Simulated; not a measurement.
**ScInS3: what a guessed cell relaxes into**

Aim: relax a trial structure of ScInS3 and see where it ends.

Computed with an electronic-structure code (DFT PBE, scalar-relativistic, plane waves, PAW, unless a step's input says otherwise).

## Step 1: The starting structure

The structure is cubic, space group Pm-3m (No. 221). Conventional cell: a = 4.884 Å, b = 4.884 Å, c = 4.884 Å, α = 90.00°, β = 90.00°, γ = 90.00°. Sc (site symmetry m-3m) is surrounded by 12 S at 3.45 Å. Around In (site symmetry m-3m) lie 6 S at 2.44 Å. S (site symmetry 4/mmm) is surrounded by 2 In at 2.44 Å and 4 Sc at 3.45 Å.

Structure file:

```
CELL_PARAMETERS angstrom
4.88426 0.00000 0.00000
0.00000 4.88426 0.00000
0.00000 0.00000 4.88426
ATOMIC_POSITIONS crystal
Sc 0.50000 0.50000 0.50000
In 0.00000 0.00000 0.00000
S 0.50000 0.00000 0.00000
S 0.00000 0.50000 0.00000
S 0.00000 0.00000 0.50000
```

A structure generator made this guess: perovskite family, tilts a0a0a0 (Pm-3m, No. 221). Its size is a rough estimate.

## Step 2: Probe: one point on a coarse mesh

input.yaml reads:

```yaml
crystal:
  lattice:
    - [4.88425877, 0.0, 0.0]
    - [0.0, 4.88425877, 0.0]
    - [0.0, 0.0, 4.88425877]
  atoms:
    - { symbol: Sc, position: [0.5, 0.5, 0.5] }
    - { symbol: In, position: [0.0, 0.0, 0.0] }
    - { symbol: S, position: [0.5, 0.0, 0.0] }
    - { symbol: S, position: [0.0, 0.5, 0.0] }
    - { symbol: S, position: [0.0, 0.0, 0.5] }
basis:
  ecutwfc: 420
kpoints:
  mp_grid: { grid: [4, 4, 4] }
hamiltonian:
  xc: pbe
scf:
  occupations: { method: gaussian, width: 0.1 }
  lower_state_search: "off"
output:
  forces: true
  stress: true
  eigenvalues: true
```

On the command line:

```sh
$ dft run input.yaml --threads 1 --pin off --max-ram 2048MiB --backend cpu --events-out ev --progress --plain --runs-dir out
```

Log (excerpt; [...] marks lines left out):

```text
[...]
SCF converged after 6 iterations
Free energy (F): -10440.588402 eV
[...]
E sigma→0 (E₀):  -10440.586161 eV
Entropy (-TS):   -0.004483 eV (-0.897 meV/atom)
Fermi energy:    7.116220 eV
[...]
--- Forces (eV/Å), atoms counted from 1 ---
  atom   1  Sc     0.00000000    -0.00000000    -0.00000000
  atom   2  In    -0.00000000    -0.00000000     0.00000000
  atom   3  S      0.00000000    -0.00000000     0.00000000
  atom   4  S      0.00000000    -0.00000000     0.00000000
  atom   5  S      0.00000000    -0.00000000    -0.00000000
[...]
--- Stress (GPa, compression-positive) ---
        2.240448       0.000000       0.000000
        0.000000       2.240448       0.000000
        0.000000       0.000000       2.240448
  P = ⅓ Tr σ = 2.2404 GPa (22.404 kbar)
--- Band table (eV; the first three rows and the last of 10) ---
[...]
```

It took 2.3 s on 1 thread of Arm Neoverse V2, shared host; peak memory 0.37 GiB.

From the probe: pressure 2.2 GPa, largest force 0.00 eV/Å, gap on this mesh none (metal). The relaxation goes to the converged mesh at once.

## Step 3: Spin check on a coarse mesh

input.yaml, as its differences from that of step 2:

```diff
@@ -6,3 +6,3 @@
   atoms:
-    - { symbol: Sc, position: [0.5, 0.5, 0.5] }
+    - { symbol: Sc, position: [0.5, 0.5, 0.5], spin: 1.0 }
     - { symbol: In, position: [0.0, 0.0, 0.0] }
@@ -24 +24,4 @@
   eigenvalues: true
+  populations: true
+magnetization:
+  spin_polarized: true
```

On the command line:

```sh
$ dft run input.yaml --threads 1 --pin off --max-ram 2048MiB --backend cpu --events-out ev --progress --plain --runs-dir out
```

Log (excerpt; [...] marks lines left out):

```text
[...]
SCF converged after 17 iterations
Magnetization: 0.0000 μB (21.0000 up, 21.0000 down)
Absolute magnetization: 0.0000 μB (∫|ρ↑−ρ↓|, with the PAW one-centre terms)
Spin contamination: 0.0000 ħ² per cell (⟨S²⟩ above its minimum at these occupations)
Per-site moments (μB) at R_I (Å): [(5.389912727123741e-6, 1.4246481551514572), (8.31721790888131e-9, 1.0073783713125), (-6.004176571946217e-7, 1.0073783713125), (-6.004176573867016e-7, 1.0073783713125), (-6.004176572755102e-7, 1.0073783713125)]
Free energy (F): -10440.588402 eV
[...]
E sigma→0 (E₀):  -10440.586161 eV
Entropy (-TS):   -0.004484 eV (-0.897 meV/atom)
Fermi energy:    7.116313 eV
[...]
--- Forces (eV/Å), atoms counted from 1 ---
  atom   1  Sc     0.00000000     0.00000000     0.00000000
  atom   2  In    -0.00000000    -0.00000000     0.00000000
  atom   3  S     -0.00000000    -0.00000000     0.00000000
  atom   4  S      0.00000000    -0.00000000     0.00000000
  atom   5  S      0.00000000     0.00000000    -0.00000000
[...]
--- Stress (GPa, compression-positive) ---
        2.240429       0.000000       0.000000
       -0.000000       2.240429       0.000000
        0.000000       0.000000       2.240429
  P = ⅓ Tr σ = 2.2404 GPa (22.404 kbar)
--- Band table (eV; the first three rows and the last of 20) ---
[...]
--- Löwdin populations: 5 sites ---
  site symbol       q [e]    m [muB]
     0     Sc      9.7533     0.0000
     1     In     12.6353    -0.0000
     2      S      6.4594    -0.0000
     3      S      6.4594    -0.0000
     4      S      6.4594    -0.0000
  spilling = 0.005551 (of n_electrons = 42.000000)
```

Wall time 8.2 s (1 thread of Arm Neoverse V2, shared host); peak memory 0.39 GiB.

By site:

```csv
atom,Löwdin electrons
Sc1,9.75
In2,12.64
S3,6.46
S4,6.46
S5,6.46
```

The Löwdin counts miss 0.23 of the 42 electrons, which the atomic orbitals do not span, so they are no charges.

The same cell is solved with trial moments on Sc. The largest site moment that stays is 0.00 μB and the cell's total 0.00 μB. The workflow keeps spin only above 0.25 μB on a site, so the next run goes without spin.

(Part 1 of 2 ends here.)
